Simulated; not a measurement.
# triplet KLi: levels of theory compared

We compute a comparison of 6 runs (U-wB97M-V/STO-3G, U-wB97X/STO-3G, UBHLYP/STO-3G, UHSE06/STO-3G, UCCSDT(Q)/STO-3G, FCI/STO-3G) of triplet KLi. 

The calculation is run with an electronic-structure code.

30 further runs of the same task are left out: 30 set aside as unsound or not needed.

## 1. Starting point

KLi: 2 atoms, total charge 0, spin state triplet. As SMILES of the parent species, `[Li][K]`. The bond length is the one measured for the parent species. That shape belongs to the parent species and isn't relaxed for this state.

Bond lengths: Li1–K2 3.270 Å.

## 2. The energy at U-wB97M-V/STO-3G (run 1)

File job.yaml:

```yaml
crystal:
  periodic: [false, false, false]
  atoms:
    - symbol: Li
      position_ang: [0.000000, 0.000000, 0.000000]
    - symbol: K
      position_ang: [0.000000, 0.000000, 3.270000]
basis:
  gaussian: {orbitals: STO-3G}
magnetization: {spin_polarized: true, initial_magnetization: 2}
hamiltonian: {xc: {name: wB97M-V}}
accuracy: high
```

Launch:

```
dft run job.yaml --threads 1 --pin off --max-ram 2610MiB --events-out events.jsonl --progress --plain --runs-dir runs
```

The program printed:

```text
Warning: RAYON_NUM_THREADS=1 ignored (pool sized by the plan → 1); use --threads N
Functional definition: wB97M-V
  name "wB97M-V"
  parameter omega = 0.3/bohr
  parameter cx = 0.15
  parameter cx01 = 1.007
  parameter cx10 = 0.259
  parameter css00 = 0.443
  parameter css04 = -1.437
  parameter css10 = -4.535
  parameter css20 = -3.390
  parameter css43 = 4.278
  parameter cos00 = 1.000
  parameter cos10 = 1.358
  parameter cos20 = 2.924
  parameter cos21 = -8.812
  parameter cos60 = -1.390
  parameter cos61 = 9.142
  parameter b = 6.0
  parameter c = 0.01
  gx(w, u) = 1 - cx + cx01*u + cx10*w
  gss(w, u) = css00 + css04*u^4 + css10*w + css20*w^2 + css43*w^4*u^3
  gos(w, u) = cos00 + cos10*w + (cos20 + cos21*u)*w^2 + (cos60 + cos61*u)*w^6
  exchange = spin_sum(e_x_unif_sr(omega)*gx(b97_w, b97_u_x)) + cx*exact_x_sr(omega) + exact_x_lr(omega)
  correlation = spin_sum(e_c_pw_mod_same_spin*gss(b97_w, b97_u_same))
      + integral(e_c_pw_mod_opposite_spin*gos(b97_w_opposite, b97_u_opposite)) + vv10(b, c)
357 factors; integrals over basis functions are off by at most 3.4e-9 eV
161 factors; integrals over basis functions are off by at most 1.9e-9 eV
mean field evaluation 1: about -16358.9784 eV, gradient 1.3e0 eV
mean field evaluation 2: about -16359.0304 eV, gradient 4.6e-1 eV
mean field evaluation 4: about -16359.1218 eV, gradient 3.1e-1 eV
mean field evaluation 8: about -16359.1284 eV, gradient 1.9e-2 eV
mean field evaluation 16: about -16359.1284 eV, gradient 1.1e-5 eV
mean field -16359.12839170 eV, -601.1868797793 hartree, gradient 1.2e-8 eV, S^2 2.000033; 1 other end points of the search recorded, 0 dependent functions left out
reference -16359.12839448 eV, -601.1868798817 hartree; 12, 10 occupied and 6, 8 virtual orbitals, 357 factors
Total energy: -16359.12839448 eV, -601.1868798817 hartree
```

Run time: 63 s. Hardware: 1 thread of Arm Neoverse V1, shared host; peak memory 0.77 GiB.

## 3. The energy at U-wB97X/STO-3G (run 2)

File input.yaml:

```yaml
crystal:
  periodic: [false, false, false]
  atoms:
    - {symbol: Li, position_ang: [0.000000, 0.000000, 0.000000]}
    - {symbol: K, position_ang: [0.000000, 0.000000, 3.270000]}
basis:
  gaussian: {orbitals: STO-3G}
magnetization: {spin_polarized: true, initial_magnetization: 2}
hamiltonian: {xc: {name: wB97X}}
accuracy: high
```

Launch:

```
dft run input.yaml --threads 1 --pin off --max-ram 2610MiB --events-out events.jsonl --progress --plain --runs-dir runs
```

The program printed, shortened:

```text
Warning: RAYON_NUM_THREADS=1 ignored (pool sized by the plan → 1); use --threads N
Functional definition: wB97X
  name "wB97X"
[...]
      + exact_x_lr(omega)
[...]
      + integral(e_c_pw_opposite_spin*poly(b97_u_opposite, 1, cos1, cos2, cos3, cos4))
357 factors; integrals over basis functions are off by at most 3.4e-9 eV
161 factors; integrals over basis functions are off by at most 1.9e-9 eV
[...]
mean field -16357.66831132 eV, -601.1332228151 hartree, gradient 3.2e-8 eV, S^2 2.000046; 1 other end points of the search recorded, 0 dependent functions left out
reference -16357.66832106 eV, -601.1332231731 hartree; 12, 10 occupied and 6, 8 virtual orbitals, 357 factors
Total energy: -16357.66832106 eV, -601.1332231731 hartree
```

Wall time 27 s (1 thread of Arm Neoverse V1, shared host); peak memory 0.6 GiB.

Runs 3 to 5 aren't shown in full; the table further down has their settings and results.

## 4. The energy at FCI/STO-3G (run 6)

job.yaml: that of step 2 with these lines changed.

```diff
@@ -10,3 +10,3 @@
 magnetization: {spin_polarized: true, initial_magnetization: 2}
-hamiltonian: {xc: {name: wB97M-V}}
+correlation: {method: fci, frozen_orbitals: {K: 5, Li: 0}}
 accuracy: high
```

Launch:

```
dft run job.yaml --threads 1 --pin off --max-ram 2610MiB --events-out events.jsonl --progress --plain --runs-dir runs
```

The program printed, shortened:

```text
Warning: RAYON_NUM_THREADS=1 ignored (pool sized by the plan → 1); use --threads N
Functional definition: HF
  name "HF"
[...]
357 factors; integrals over basis functions are off by at most 3.4e-9 eV
[...]
mean field -16337.94205085 eV, -600.4082961139 hartree, gradient 2.4e-8 eV, S^2 2.000535; 7 other end points of the search recorded, 0 dependent functions left out
determinant -16337.94205085 eV, -600.4082961139 hartree, with singles and doubles -16338.38777257 eV, -600.4246760850 hartree
determinant -16337.05169316 eV, -600.3755760724 hartree, with singles and doubles -16337.48252366 eV, -600.3914088011 hartree
5 core orbitals not correlated: weight in the atoms' cores, before any rotation towards them, 1.000 or more for the frozen orbitals, at most 0.000 for the correlated occupied ones
reference -16337.93629954 eV, -600.4080847573 hartree; 7, 5 occupied and 6, 8 virtual orbitals, 357 factors
state -16338.40081093 eV, -600.4251552360 hartree
Total energy: -16338.40081093 eV, -600.4251552360 hartree
```

Wall time 6.3 s (1 thread of Arm Neoverse V1, shared host); peak memory 0.13 GiB.

## 5. All runs side by side

```csv
run,level,frozen core orbitals,energy (Eh),⟨S²⟩,wall time
1,U-wB97M-V/STO-3G,–,-601.186880,2.000,63 s
2,U-wB97X/STO-3G,–,-601.133223,2.000,27 s
3,UBHLYP/STO-3G,–,-601.172373,2.000,2.8 s
4,UHSE06/STO-3G,–,-600.961773,2.000,8.4 s
5,UCCSDT(Q)/STO-3G,5,-600.425159,2.001,2.9 s
6,FCI/STO-3G,5,-600.425155,–,6.3 s
```

## 6. Summary of results

```
                                          quantity          value
                               run 6: total energy  -600.42516 Eh
run 6: correlation energy (5 core orbitals frozen)      -17.1 mEh
```

**Reading.** Against full CI in this basis: UCCSDT(Q) -0.0 mEh. Totals of different functionals can't be ranked against each other. In runs 1, 2, 3, 4, 5, 6 the basis is minimal, so the values are rough. All runs together took 1.8 min, the longest 63 s.
